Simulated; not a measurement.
**CH4F2OSi (SMILES C[Si](O)(F)F) at PBE/cc-pVDZ**

What is the vertical singlet–triplet gap of CH4F2OSi at PBE/cc-pVDZ? 

Program for the calculation: unnamed code.

98 further runs of the same task are left out: 1 that didn't finish, 97 set aside as unsound or not needed. Runs told in other sessions of the task aren't counted.

### 1 Starting point

CH4F2OSi has 9 atoms, charge 0, and is taken as a singlet. As SMILES, `C[Si](O)(F)F`. Geometry: relaxed at PBE0-D4/def2-TZVP. This is one conformer, not always the lowest.

Bond lengths: C1–Si2 1.831 Å, Si2–O3 1.621 Å, Si2–F4 1.590 Å, Si2–F5 1.590 Å, C1–H6 1.092 Å, C1–H7 1.092 Å, C1–H8 1.092 Å, O3–H9 0.958 Å. Some angles: C1–Si2–O3 109.9°, C1–Si2–F4 111.2°, C1–Si2–F5 111.2°, O3–Si2–F4 110.0°, O3–Si2–F5 110.0°, F4–Si2–F5 104.6°, Si2–C1–H6 110.5°, Si2–C1–H7 110.5°, Si2–C1–H8 110.6°, Si2–O3–H9 119.7°.

### 2 The energy at PBE/cc-pVDZ

Contents of molecule.yaml:

```yaml
crystal:
  periodic: [false, false, false]
  atoms:
    - {symbol: C, position_ang: [-1.189400, 0.338900, -0.162200]}
    - {symbol: Si, position_ang: [0.580100, -0.130700, -0.192500]}
    - {symbol: O, position_ang: [1.083400, -0.479900, 1.308000]}
    - {symbol: F, position_ang: [0.827400, -1.374000, -1.151900]}
    - {symbol: F, position_ang: [1.471900, 1.032700, -0.807900]}
    - {symbol: H, position_ang: [-1.795500, -0.480100, 0.229600]}
    - {symbol: H, position_ang: [-1.342100, 1.213300, 0.473300]}
    - {symbol: H, position_ang: [-1.540100, 0.577500, -1.168100]}
    - {symbol: H, position_ang: [1.992700, -0.743900, 1.454700]}
basis:
  gaussian:
    orbitals: cc-pVDZ
hamiltonian:
  xc: {name: PBE}
accuracy: high
output: {orbitals: {seedname: orbitals}}
```

Launch:

```bash
$ dft run molecule.yaml --threads 1 --pin off --max-ram 3480MiB --events-out events.jsonl --progress --plain --runs-dir runs
```

Standard output:

```text
Warning: RAYON_NUM_THREADS=1 ignored (pool sized by the plan → 1); use --threads N
Functional definition: PBE
  name "PBE"
  parameter kappa = 0.804
  parameter beta = 0.06672455060314922
  exchange = pbe_x(kappa = kappa, mu = beta*pi^2/3)
  correlation = pbe_c(beta = beta)
2129 factors; integrals over basis functions are off by at most 3.5e-9 eV
mean field evaluation 1: about -16440.3621 eV, gradient 8.0e1 eV
mean field evaluation 2: about -16419.8076 eV, gradient 1.3e2 eV
mean field evaluation 4: about -16452.3673 eV, gradient 6.2e0 eV
mean field evaluation 8: about -16452.4284 eV, gradient 5.9e-1 eV
mean field evaluation 16: about -16452.4291 eV, gradient 2.9e-5 eV
mean field -16452.42905761 eV, -604.6156160103 hartree, gradient 2.4e-8 eV, S^2 0.000000; 0 other end points of the search recorded, 0 dependent functions left out
reference -16452.42906100 eV, -604.6156161350 hartree; 25, 25 occupied and 69, 69 virtual orbitals, 2129 factors
Total energy: -16452.42906100 eV, -604.6156161350 hartree
```


### 3 The triplet at the same level

molecule.yaml, as its differences from that of step 2:

```diff
@@ -13,6 +13,5 @@
 basis:
-  gaussian:
-    orbitals: cc-pVDZ
-hamiltonian:
-  xc: {name: PBE}
+  gaussian: {orbitals: cc-pVDZ}
+magnetization: {spin_polarized: true, initial_magnetization: 2}
+hamiltonian: {xc: {name: PBE}}
 accuracy: high
```

Launch:

```bash
$ dft run molecule.yaml --threads 1 --pin off --max-ram 3480MiB --events-out events.jsonl --progress --plain --runs-dir runs
```

Standard output, shortened:

```text
Warning: RAYON_NUM_THREADS=1 ignored (pool sized by the plan → 1); use --threads N
[... 2 set-up lines as earlier in the session ...]
[...]
2129 factors; integrals over basis functions are off by at most 3.5e-9 eV
[...]
mean field -16444.14494640 eV, -604.3111805385 hartree, gradient 1.8e-8 eV, S^2 2.001944; 8 other end points of the search recorded, 0 dependent functions left out
reference -16444.14495022 eV, -604.3111806786 hartree; 26, 24 occupied and 68, 70 virtual orbitals, 2129 factors
Total energy: -16444.14495022 eV, -604.3111806786 hartree
```


### 4 What came out

At PBE/cc-pVDZ:

| quantity | value |
| --- | --- |
| singlet: total energy | -604.61562 Eh |
| singlet: HOMO energy | -7.78 eV |
| singlet: LUMO energy | 0.38 eV |
| singlet: HOMO–LUMO gap | 8.15 eV |
| triplet: total energy | -604.31118 Eh |
| triplet: HOMO energy (highest over α and β) | -0.72 eV |
| triplet: ⟨S²⟩ | 2.002 |
| vertical energy of the triplet above the singlet | 8.284 eV |

At this shape the triplet lies 8.28 eV (799 kJ/mol) above the singlet.

Of two timed runs behind this (inputs of 9 atoms), the shorter took 8.4 s of wall time and the longer 42 s, on one thread of Arm Neoverse V1. The hosts were shared, so the times are rough. The program was a development build.
